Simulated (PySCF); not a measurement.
# 4-fluoro-n-methylaniline: runs on many settings, part 2 of 2

PySCF 2.14.0. Atoms count from 0. Earlier steps stand in the parts before.

## Step 5: NMR shieldings: PBE0/6-31G

The job: settings as JSON, then the geometry in Å.

```
{"job": {"kind": "nmr", "xc": "PBE0", "basis": "6-31G", "pop": true}, "charge": 0, "multiplicity": 1}
C      2.644658     0.060930    -0.081980
N      1.527104    -0.810775     0.180752
C      0.235507    -0.349443     0.281284
C     -0.064128     1.003627     0.462563
C     -1.371619     1.420959     0.623446
C     -2.388860     0.487314     0.599308
F     -3.672141     0.898448     0.751936
C     -2.127082    -0.858825     0.417532
C     -0.820450    -1.268823     0.258290
H      2.762539     0.768866     0.739781
H      2.530948     0.624905    -1.016302
H      3.549605    -0.539409    -0.145024
H      1.610841    -1.744155    -0.191139
H      0.724503     1.737666     0.480589
H     -1.605559     2.464558     0.763094
H     -2.940864    -1.566387     0.399899
H     -0.602002    -2.317427     0.115524
```

Method: GIAO PBE0/6-31G NMR shielding, non-relativistic, gas phase.

Output:

```text
coarse grid: 14712 points
cycle   1  E = -425.5648154912  dE =  1.687e+00  |g| = 5.204e-01  |ddm| = 4.224e+00
cycle   2  E = -425.5486572590  dE =  1.616e-02  |g| = 6.381e-01  |ddm| = 1.338e+00
cycle   3  E = -425.6238361484  dE = -7.518e-02  |g| = 8.019e-02  |ddm| = 6.899e-01
cycle   4  E = -425.6253327930  dE = -1.497e-03  |g| = 2.972e-02  |ddm| = 1.358e-01
cycle   5  E = -425.6255415181  dE = -2.087e-04  |g| = 1.249e-02  |ddm| = 4.653e-02
cycle   6  E = -425.6255834426  dE = -4.192e-05  |g| = 1.592e-03  |ddm| = 1.768e-02
cycle   7  E = -425.6255839612  dE = -5.185e-07  |g| = 8.086e-04  |ddm| = 3.171e-03
final grid: 144032 points
cycle   8  E = -425.5614072155  dE = -3.266e-05  |g| = 9.279e-03  |ddm| = 3.177e-02
cycle   9  E = -425.5613987651  dE =  8.450e-06  |g| = 1.175e-02  |ddm| = 2.367e-02
cycle  10  E = -425.5614280070  dE = -2.924e-05  |g| = 1.450e-03  |ddm| = 1.441e-02
cycle  11  E = -425.5614284422  dE = -4.352e-07  |g| = 1.671e-04  |ddm| = 1.788e-03
cycle  12  E = -425.5614284455  dE = -3.337e-09  |g| = 1.261e-04  |ddm| = 3.254e-04
cycle  13  E = -425.5614284497  dE = -4.238e-09  |g| = 2.182e-05  |ddm| = 1.789e-04
cycle  14  E = -425.5614284499  dE = -1.319e-10  |g| = 5.704e-06  |ddm| = 3.275e-05
converged SCF energy = -425.5614284499

GIAO shielding tensors (ppm)
atom      isotropic    diamagn.    paramagn.     s11        s22        s33       span
  0 C      171.246     243.915     -72.669    149.140    166.624    197.973     48.833
  1 N      208.193     327.026    -118.833    175.891    189.999    258.688     82.797
  2 C       64.410     253.345    -188.936     -9.706     35.115    167.820    177.526
  3 C       96.098     259.831    -163.733     20.265     77.117    190.912    170.647
  4 C       86.821     259.513    -172.692      8.437     69.580    182.446    174.008
  5 C       48.881     253.617    -204.735    -19.037     58.978    106.703    125.740
  6 F      314.166     464.179    -150.013    238.565    329.734    374.200    135.635
  7 C       86.894     259.647    -172.753      9.499     69.711    181.472    171.974
  8 C       90.521     261.007    -170.485     17.320     81.562    172.682    155.362
  9 H       29.813      29.147       0.665     25.356     27.862     36.220     10.864
 10 H       30.280      29.079       1.201     26.071     27.991     36.778     10.706
 11 H       30.155      29.640       0.515     25.223     28.474     36.766     11.543
 12 H       30.454      35.013      -4.559     20.199     31.391     39.771     19.572
 13 H       26.505      32.457      -5.952     21.707     26.933     30.875      9.168
 14 H       26.069      29.453      -3.383     22.973     26.993     28.243      5.271
 15 H       26.119      28.886      -2.766     23.041     27.266     28.051      5.009
 16 H       26.611      31.959      -5.348     22.579     27.276     29.977      7.397
```

Wall time 6.7 s (1 thread of AMD EPYC 9R45, shared host); peak memory 0.58 GiB.

Key values: δ C5 152.8, C2 137.3, C4 114.9, C3 108.4, H14 6.98, H13 6.51 ppm (means over like atoms).

## Step 6: Spin-spin couplings: KT3/3-21G

The job, as its differences from that of step 5:

```diff
@@ -1,2 +1,2 @@
-{"job": {"kind": "nmr", "xc": "PBE0", "basis": "6-31G", "pop": true}, "charge": 0, "multiplicity": 1}
+{"job": {"kind": "j", "xc": "KT3", "basis": "3-21G"}, "charge": 0, "multiplicity": 1}
 C      2.644658     0.060930    -0.081980
```

Level: KT3/3-21G indirect spin-spin coupling, non-relativistic, gas phase.

Output:

```text
coarse grid: 14712 points
cycle   1  E = -430.1273907476  dE =  1.186e+00  |g| = 6.137e-01  |ddm| = 4.578e+00
cycle   2  E = -430.0485043036  dE =  7.889e-02  |g| = 9.166e-01  |ddm| = 1.964e+00
cycle   3  E = -430.1989407805  dE = -1.504e-01  |g| = 1.483e-01  |ddm| = 1.228e+00
cycle   4  E = -430.2044426988  dE = -5.502e-03  |g| = 4.507e-02  |ddm| = 2.592e-01
cycle   5  E = -430.2049308020  dE = -4.881e-04  |g| = 2.276e-02  |ddm| = 8.377e-02
cycle   6  E = -430.2050671305  dE = -1.363e-04  |g| = 3.979e-03  |ddm| = 3.532e-02
cycle   7  E = -430.2050708078  dE = -3.677e-06  |g| = 1.454e-03  |ddm| = 7.158e-03
final grid: 144032 points
cycle   8  E = -430.1941173715  dE = -2.381e-04  |g| = 7.470e-03  |ddm| = 5.329e-02
cycle   9  E = -430.1940905548  dE =  2.682e-05  |g| = 1.292e-02  |ddm| = 2.441e-02
cycle  10  E = -430.1941290612  dE = -3.851e-05  |g| = 2.131e-03  |ddm| = 1.793e-02
cycle  11  E = -430.1941303959  dE = -1.335e-06  |g| = 5.575e-04  |ddm| = 3.526e-03
cycle  12  E = -430.1941304683  dE = -7.238e-08  |g| = 1.822e-04  |ddm| = 8.988e-04
cycle  13  E = -430.1941304761  dE = -7.807e-09  |g| = 5.100e-05  |ddm| = 2.663e-04
cycle  14  E = -430.1941304768  dE = -7.155e-10  |g| = 1.237e-05  |ddm| = 7.199e-05
converged SCF energy = -430.1941304768

Indirect spin-spin couplings (Hz)
  i      j    bonds     total        FC       PSO       DSO        SD
  0 C    6 F    6     -0.211    -0.120     0.132    -0.171    -0.052
  0 C    9 H    1    107.620   106.153     0.657     0.811         -
  0 C   10 H    1    104.601   103.121     0.677     0.803         -
  0 C   11 H    1    104.941   103.455     0.715     0.771         -
  0 C   12 H    2      0.949     1.237     0.167    -0.455         -
  0 C   13 H    4      0.429     0.201    -0.110     0.338         -
  0 C   16 H    4     -0.212    -0.037     0.090    -0.265         -
  1 N    6 F    5     -2.343    -1.422     0.086     0.090    -1.097
  1 N    9 H    2      0.198     0.333    -0.176     0.041         -
  1 N   10 H    2      1.541     1.639    -0.163     0.065         -
  1 N   11 H    2      0.533     0.603    -0.118     0.048         -
  1 N   12 H    1    -65.544   -62.888    -2.135    -0.521         -
  1 N   13 H    3     -0.789    -0.814     0.050    -0.025         -
  1 N   14 H    4     -0.319    -0.392    -0.049     0.122         -
  1 N   15 H    4     -0.229    -0.279    -0.064     0.115         -
  1 N   16 H    3     -1.584    -1.633     0.102    -0.053         -
  2 C    6 F    4      3.397     1.195    -0.702    -0.220     3.124
  2 C    9 H    3      0.110     0.296    -0.195     0.009         -
  2 C   10 H    3      0.771     0.853    -0.114     0.031         -
  2 C   11 H    3      6.331     6.712     0.063    -0.444         -
  2 C   12 H    2      0.019     0.849    -0.569    -0.261         -
  2 C   13 H    2     -3.447    -2.590    -0.745    -0.113         -
  2 C   14 H    3      5.935     6.269     0.058    -0.392         -
  2 C   15 H    3      5.961     6.304     0.051    -0.394         -
  2 C   16 H    2     -3.323    -2.448    -0.754    -0.121         -
  3 C    6 F    3     -2.698    -0.543    -0.719    -0.291    -1.145
  3 C    9 H    4      0.791     0.681    -0.157     0.267         -
  3 C   10 H    4      0.832     0.773    -0.122     0.180         -
  3 C   12 H    3      3.577     4.111     0.012    -0.547         -
  3 C   13 H    1    117.382   115.571     0.650     1.161         -
  3 C   14 H    2     -3.377    -2.369    -0.753    -0.254         -
  3 C   15 H    4     -1.847    -1.567     0.125    -0.405         -
  3 C   16 H    3      4.251     4.589     0.123    -0.461         -
  4 C    6 F    2      7.322    16.633   -12.192    -0.051     2.932
  4 C    9 H    5     -0.319    -0.280     0.038    -0.077         -
  4 C   10 H    5     -0.562    -0.516     0.039    -0.085         -
  4 C   11 H    5     -0.213    -0.050     0.100    -0.262         -
  4 C   12 H    4      0.502     0.756     0.113    -0.368         -
  4 C   13 H    2     -3.722    -2.724    -0.789    -0.209         -
  4 C   14 H    1    120.845   119.175     0.560     1.110         -
  4 C   15 H    3      3.269     3.619     0.140    -0.490         -
  4 C   16 H    4     -2.061    -1.762     0.108    -0.407         -
  5 C    6 F    1   -208.936  -214.126    -0.113     1.201     4.102
  5 C    9 H    6      0.463     0.551     0.029    -0.117         -
  5 C   10 H    6      0.703     0.780     0.026    -0.103         -
  5 C   12 H    5     -0.375    -0.217     0.070    -0.228         -
  5 C   13 H    3      7.126     7.413     0.090    -0.377         -
  5 C   14 H    2     -6.420    -5.513    -0.773    -0.135         -
  5 C   15 H    2     -6.331    -5.453    -0.742    -0.136         -
  5 C   16 H    3      7.221     7.518     0.092    -0.388         -
  6 F    7 C    2      7.427    16.552   -11.738    -0.050     2.664
  6 F    8 C    3     -2.671    -0.497    -0.603    -0.296    -1.274
  6 F    9 H    7      0.356     0.584     0.364    -0.558    -0.034
  6 F   10 H    7      0.711     0.927     0.359    -0.533    -0.042
  6 F   11 H    7     -0.496    -0.050     0.352    -0.723    -0.075
  6 F   12 H    6     -0.645    -0.295     0.621    -0.898    -0.072
  6 F   13 H    4      2.292     3.323     0.297    -1.223    -0.104
  6 F   14 H    3     -1.810     1.452    -2.437     0.082    -0.907
  6 F   15 H    3     -1.652     1.472    -2.313     0.076    -0.887
  6 F   16 H    4      2.321     3.354     0.311    -1.257    -0.086
  7 C    9 H    5     -0.416    -0.277     0.061    -0.200         -
  7 C   10 H    5     -0.546    -0.422     0.047    -0.171         -
  7 C   12 H    4     -0.178    -0.054     0.089    -0.214         -
  7 C   13 H    4     -2.002    -1.696     0.095    -0.400         -
  7 C   14 H    3      3.436     3.787     0.139    -0.489         -
  7 C   15 H    1    120.819   119.151     0.563     1.105         -
  7 C   16 H    2     -3.733    -2.692    -0.802    -0.240         -
  8 C    9 H    4     -0.156     0.012     0.093    -0.262         -
  8 C   11 H    4     -0.258    -0.099     0.110    -0.270         -
  8 C   12 H    3      1.902     2.097    -0.399     0.203         -
  8 C   13 H    3      4.701     5.036     0.122    -0.458         -
  8 C   14 H    4     -1.969    -1.695     0.134    -0.409         -
  8 C   15 H    2     -3.690    -2.650    -0.768    -0.273         -
  8 C   16 H    1    116.175   114.378     0.676     1.121         -
  9 H   10 H    2    -12.746   -11.521     0.970    -2.194         -
  9 H   11 H    2    -17.398   -16.047     0.966    -2.317         -
  9 H   12 H    3      6.591     8.703     1.173    -3.285         -
  9 H   13 H    5      0.749    -0.769    -1.031     2.549         -
  9 H   15 H    6     -0.558     0.036     0.360    -0.954         -
  9 H   16 H    5     -0.857    -0.139     0.440    -1.158         -
 10 H   11 H    2    -15.005   -13.642     0.996    -2.360         -
 10 H   12 H    3     -1.748    -0.503     0.583    -1.829         -
 10 H   13 H    5      0.263    -0.591    -0.612     1.467         -
 10 H   15 H    6     -0.464     0.073     0.317    -0.854         -
 10 H   16 H    5     -0.802    -0.242     0.323    -0.882         -
 11 H   12 H    3      5.212     5.258    -0.084     0.038         -
 11 H   13 H    5     -0.852    -0.228     0.419    -1.044         -
 11 H   14 H    6     -0.515     0.053     0.377    -0.944         -
 11 H   15 H    6     -0.441     0.103     0.343    -0.888         -
 11 H   16 H    5     -0.404     0.021     0.273    -0.697         -
 12 H   13 H    4     -1.753    -0.320     0.710    -2.144         -
 12 H   14 H    5     -0.325     0.624     0.554    -1.503         -
 12 H   15 H    5     -0.397     0.056     0.304    -0.758         -
 12 H   16 H    4      1.215    -0.143    -0.886     2.245         -
 13 H   14 H    3      8.182     8.379    -0.137    -0.060         -
 13 H   15 H    5     -0.626     0.534     0.629    -1.789         -
 13 H   16 H    4      1.279     2.478     0.692    -1.891         -
 14 H   15 H    4      0.972     2.243     0.685    -1.956         -
 14 H   16 H    5     -0.595     0.574     0.644    -1.812         -
 15 H   16 H    3      8.022     8.292    -0.093    -0.176         -
```

Run time: 7.6 s. Hardware: 1 thread of AMD EPYC 9R45, shared host; peak memory 0.49 GiB.

The basis is not made for couplings: without tight functions at the nuclei these values are rough.

This run: J(C5,F6) -208.9 Hz, J(C4,H14) 120.8 Hz, J(C3,H13) 116.8 Hz (means over like pairs).

## Step 7: Side by side: spin-spin couplings

Couplings (Hz), each a mean over the pairs like the one named, with basis size and wall time:

```
           run   C5–F6  C4–H14  C3–H13  C0–H9  N1–H12  C4–F6  H9–H10  functions   time
PBE0/def2-SVPD  -367.5   203.6   198.1  171.3  -105.8   63.3   -13.3        247   25 s
     KT3/3-21G  -208.9   120.8   116.8  105.7   -65.5    7.4   -15.0         97  7.6 s
```

## Step 8: Side by side: NMR shifts

Shifts (ppm) of some atoms, chosen among heavy atoms and hydrogens apart, means over like atoms, with basis size and wall time:

| run | C5 | C2 | C4 | H14 | H12 | N1 | F6 | functions | time |
| --- | --- | --- | --- | --- | --- | --- | --- | --- | --- |
| PBE0/pcSseg-1 | 164.6 | 149.5 | 122.1 | 7.20 | 3.07 | 73.6 | -135.6 | 193 | 17 s |
| PBE0/6-31G | 152.8 | 137.3 | 114.9 | 6.98 | 2.62 | 55.1 | -143.6 | 97 | 6.7 s |

## Step 9: Outcome

What follows sums up all 2 parts.

| quantity | value |
| --- | --- |
| largest coupling of the table (PBE0/def2-SVPD) | ¹J(C,F) C5–F6, -367.5 Hz |
| ¹³C shifts against TMS (PBE0/pcSseg-1, means over atoms taken as alike) | 164.6, 149.5, 122.1, 115.1, 32.0 ppm |
| ¹H shifts against TMS (PBE0/pcSseg-1, means over atoms taken as alike) | 7.20, 6.54, 3.07, 2.92 ppm |
| ¹⁵N shifts against NH3 (PBE0/pcSseg-1) | 73.6 ppm |
| ¹⁹F shifts against CFCl3 (PBE0/pcSseg-1) | -135.6 ppm |
| range of J(C5,F6), mean over like pairs | -367.5 to -208.9 Hz |
| range of the shift of N1 | 55.1 to 73.6 ppm |
| property runs in this session | 5, of which 0 failed and 1 gave unsound results |

What this shows: Single values in the summary come from the first run of each kind that ended normally (PBE0/def2-SVPD; PBE0/pcSseg-1), which need not be the best level. In the run at PBE0/def2-SVPD, the largest coupling of the table is C5–F6, -367.5 Hz, of which the Fermi-contact term gives -377.8 Hz. Couplings across rotatable bonds belong to this one conformer; where others are populated, the observed values are averages. NICS(1)zz of -25 ppm above the planar ring from C2 marks a diatropic (aromatic) ring current. The coupling C5–F6, as a mean over pairs of its kind, runs from -367.5 Hz (PBE0/def2-SVPD) to -208.9 Hz (KT3/3-21G). Across the 2 runs the shift of N1 moves most, between 55.1 (PBE0/6-31G) and 73.6 ppm (PBE0/pcSseg-1). Couplings from bases without tight functions are rough.
